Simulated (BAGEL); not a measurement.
# CH3F3Si (methyltrifluorosilane) at RI-MP2/6-31G(d) (density fitting with qzvpp-jkfit, spherical functions)

Aim: the energy change on altering one bond length of CH3F3Si (methyltrifluorosilane) at RI-MP2/6-31G* (density fitting with qzvpp-jkfit, spherical functions), from 2 runs. 

The results are computed with BAGEL 1.2.2.

1 further run of the same task is left out (set aside as unsound or not needed). Runs told in other sessions of the task aren't counted.

## 1. The structure to begin with

CH3F3Si has 8 atoms, charge 0, and is taken as a singlet. SMILES: `C[Si](F)(F)F`. Geometry: relaxed at PBE0-D4/def2-TZVP.

Bond lengths: C1–Si2 1.828 Å, Si2–F3 1.579 Å, Si2–F4 1.579 Å, Si2–F5 1.579 Å, C1–H6 1.092 Å, C1–H7 1.092 Å, C1–H8 1.092 Å. Some angles: C1–Si2–F3 111.8°, C1–Si2–F4 111.8°, C1–Si2–F5 111.8°, F3–Si2–F4 107.1°, F3–Si2–F5 107.1°, F4–Si2–F5 107.1°, Si2–C1–H6 110.5°, Si2–C1–H7 110.5°, Si2–C1–H8 110.5°, H6–C1–H7 108.4°.

## 2. The energy at RI-MP2/6-31G(d) (density fitting with qzvpp-jkfit, spherical functions)

input.json

```json
{ "bagel" : [

{
  "title" : "molecule",
  "basis" : "6-31gs.json",
  "df_basis" : "qzvpp-jkfit",
  "angstrom" : true,
  "geometry" : [
    { "atom" : "C", "xyz" : [   -0.805300,   -0.182700,    0.524000 ] },
    { "atom" : "Si", "xyz" : [    0.702800,    0.141500,   -0.456400 ] },
    { "atom" : "F", "xyz" : [    1.973400,   -0.547200,    0.179200 ] },
    { "atom" : "F", "xyz" : [    0.569400,   -0.403000,   -1.932400 ] },
    { "atom" : "F", "xyz" : [    1.014000,    1.686000,   -0.557800 ] },
    { "atom" : "H", "xyz" : [   -1.002200,   -1.255200,    0.579500 ] },
    { "atom" : "H", "xyz" : [   -0.690300,    0.199900,    1.540100 ] },
    { "atom" : "H", "xyz" : [   -1.669800,    0.303700,    0.067900 ] }
  ]
},
{ "title" : "hf" },
{ "title" : "mp2", "ncore" : 9 }

]}
```

The basis set 6-31G* is read from a file made from the Basis Set Exchange's data (not shown).

On the command line:

```console
$ BAGEL_NUM_THREADS=1 BAGEL input.json > input.out
```

Standard output:

```text
* using 1 threads per process

  ===============================================================
  ===============================================================

  *** Geometry ***

  { "atom" : "C", "xyz" : [     -1.521796,     -0.345253,      0.990216 ] },
  { "atom" : "Si", "xyz" : [      1.328100,      0.267396,     -0.862471 ] },
  { "atom" : "F", "xyz" : [      3.729186,     -1.034058,      0.338639 ] },
  { "atom" : "F", "xyz" : [      1.076010,     -0.761560,     -3.651707 ] },
  { "atom" : "F", "xyz" : [      1.916182,      3.186078,     -1.054089 ] },
  { "atom" : "H", "xyz" : [     -1.893884,     -2.371984,      1.095096 ] },
  { "atom" : "H", "xyz" : [     -1.304478,      0.377756,      2.910367 ] },
  { "atom" : "H", "xyz" : [     -3.155465,      0.573910,      0.128312 ] },

  Number of auxiliary basis functions:      488

  Since a DF basis is specified, we compute 2- and 3-index integrals:
    o Being stored without compression. Storage requirement is 0.025 GB

  Number of basis functions:       80
  Number of electrons      :       50

    * METHOD: MOLECULE                             0.39

  *** RHF ***

  === Nuclear Repulsion ===
   263.8344035308

      * DIIS with orbital gradients will be used.

  === RHF iteration (6-31gs.json) ===
      0       -626.78644964          0.02409960           0.10
      1       -626.97803683          0.01433353           0.10
      2       -627.06698973          0.00112899           0.10
      3       -627.06782565          0.00032129           0.09
      4       -627.06789169          0.00004897           0.09
      5       -627.06789432          0.00000906           0.09
      6       -627.06789444          0.00000185           0.10
      7       -627.06789444          0.00000052           0.10
      8       -627.06789444          0.00000016           0.10
      9       -627.06789444          0.00000006           0.10
     10       -627.06789444          0.00000001           0.10
     11       -627.06789444          0.00000000           0.10
    * SCF iteration converged.

    * Permanent dipole moment:
           (    0.801237,     0.172119,    -0.521122) a.u.

    * METHOD: HF                                   1.38

  *** RHF ***

  === Nuclear Repulsion ===
   263.8344035308

      * DIIS with orbital gradients will be used.

  === RHF iteration (6-31gs.json) ===
      0       -627.06789444          0.00000000           0.09
    * SCF iteration converged.

    * Permanent dipole moment:
           (    0.801237,     0.172119,    -0.521122) a.u.

  === DF-MP2 calculation ===

    * freezing 9 orbitals
    * 3-index integral transformation done
    * assembly done

      MP2 correlation energy:   -0.7218908830      0.07

      MP2 total energy:       -627.7897853229

    * METHOD: MP2                                  0.28

  ===============================================================
```

Wall time 2.2 s (1 thread of Arm Neoverse N1, shared host).

## 3. The distorted shape

job.json

```json
{ "bagel": [

{
  "title": "molecule",
  "basis": "6-31gs.json",
  "df_basis": "qzvpp-jkfit",
  "angstrom": true,
  "geometry": [
    { "atom": "C", "xyz": [   -1.821778,    0.368259,    0.015521 ] },
    { "atom": "Si", "xyz": [   -0.313678,    0.692459,   -0.964879 ] },
    { "atom": "F", "xyz": [    1.973400,   -0.547200,    0.179200 ] },
    { "atom": "F", "xyz": [   -0.447078,    0.147959,   -2.440879 ] },
    { "atom": "F", "xyz": [   -0.002478,    2.236959,   -1.066279 ] },
    { "atom": "H", "xyz": [   -2.018678,   -0.704241,    0.071021 ] },
    { "atom": "H", "xyz": [   -1.706778,    0.750859,    1.031621 ] },
    { "atom": "H", "xyz": [   -2.686278,    0.854659,   -0.440579 ] }
  ]
},
{
  "title": "hf"
},
{
  "title": "mp2",
  "ncore": 9
}

]}
```

The basis set 6-31G* is read from a file made from the Basis Set Exchange's data (not shown).

On the command line:

```console
$ BAGEL_NUM_THREADS=1 BAGEL job.json > job.out
```

Standard output:

```text
* using 1 threads per process

  ===============================================================
  ===============================================================

  *** Geometry ***

  { "atom" : "C", "xyz" : [     -3.442661,      0.695909,      0.029330 ] },
  { "atom" : "Si", "xyz" : [     -0.592766,      1.308558,     -1.823357 ] },
  { "atom" : "F", "xyz" : [      3.729186,     -1.034058,      0.338639 ] },
  { "atom" : "F", "xyz" : [     -0.844855,      0.279602,     -4.612593 ] },
  { "atom" : "F", "xyz" : [     -0.004683,      4.227240,     -2.014975 ] },
  { "atom" : "H", "xyz" : [     -3.814749,     -1.330823,      0.134210 ] },
  { "atom" : "H", "xyz" : [     -3.225343,      1.418918,      1.949481 ] },
  { "atom" : "H", "xyz" : [     -5.076330,      1.615071,     -0.832574 ] },

  Number of auxiliary basis functions:      488

  Since a DF basis is specified, we compute 2- and 3-index integrals:
    o Being stored without compression. Storage requirement is 0.025 GB

  Number of basis functions:       80
  Number of electrons      :       50

    * METHOD: MOLECULE                             0.39

  *** RHF ***

  === Nuclear Repulsion ===
   231.0884034063

      * DIIS with orbital gradients will be used.

  === RHF iteration (6-31gs.json) ===
      0       -626.41289557          0.02623495           0.10
      1       -626.48750959          0.02463411           0.10
      2       -626.81830595          0.00376462           0.10
      3       -626.82717331          0.00119825           0.10
      4       -626.82818119          0.00023408           0.10
      5       -626.82826121          0.00009155           0.10
      6       -626.82827297          0.00003897           0.10
      7       -626.82827616          0.00001368           0.10
      8       -626.82827651          0.00000396           0.10
      9       -626.82827652          0.00000211           0.10
     10       -626.82827653          0.00000075           0.10
     11       -626.82827653          0.00000042           0.10
     12       -626.82827653          0.00000026           0.10
     13       -626.82827653          0.00000012           0.10
     14       -626.82827653          0.00000005           0.10
     15       -626.82827653          0.00000002           0.10
     16       -626.82827653          0.00000001           0.10
     17       -626.82827653          0.00000000           0.10
    * SCF iteration converged.

    * Permanent dipole moment:
           (    2.880020,    -0.805637,     0.292290) a.u.

    * METHOD: HF                                   1.96

  *** RHF ***

  === Nuclear Repulsion ===
   231.0884034063

      * DIIS with orbital gradients will be used.

  === RHF iteration (6-31gs.json) ===
      0       -626.82827653          0.00000000           0.09
    * SCF iteration converged.

    * Permanent dipole moment:
           (    2.880020,    -0.805637,     0.292290) a.u.

  === DF-MP2 calculation ===

    * freezing 9 orbitals
    * 3-index integral transformation done
    * assembly done

      MP2 correlation energy:   -0.7501858233      0.07

      MP2 total energy:       -627.5784623523

    * METHOD: MP2                                  0.28

  ===============================================================
```

Run time: 2.8 s. Hardware: 1 thread of Arm Neoverse N1, shared host.

## 4. What came out

Level: RI-MP2/6-31G* (density fitting with qzvpp-jkfit, spherical functions), 9 core orbitals frozen.

| quantity | value |
| --- | --- |
| first shape: total energy | -627.78979 Eh |
| first shape: correlation energy (9 core orbitals frozen) | -721.9 mEh |
| distorted shape: total energy | -627.57846 Eh |
| distorted shape: correlation energy (9 core orbitals frozen) | -750.2 mEh |
| energy change with the Si2–F3 bond stretched from 1.579 to 2.842 Å | 5.750 eV |

**Reading.** One bond (distorted shape) is far stretched, which a spin-restricted single reference describes badly; perturbation theory on it can break down and give far too much correlation. With the Si2–F3 bond stretched from 1.579 to 2.842 Å the energy rises by 5.75 eV (133 kcal/mol). The first shape isn't relaxed at this level, so the change isn't measured from a minimum. A restricted reference can't describe the breaking bond well at this length.
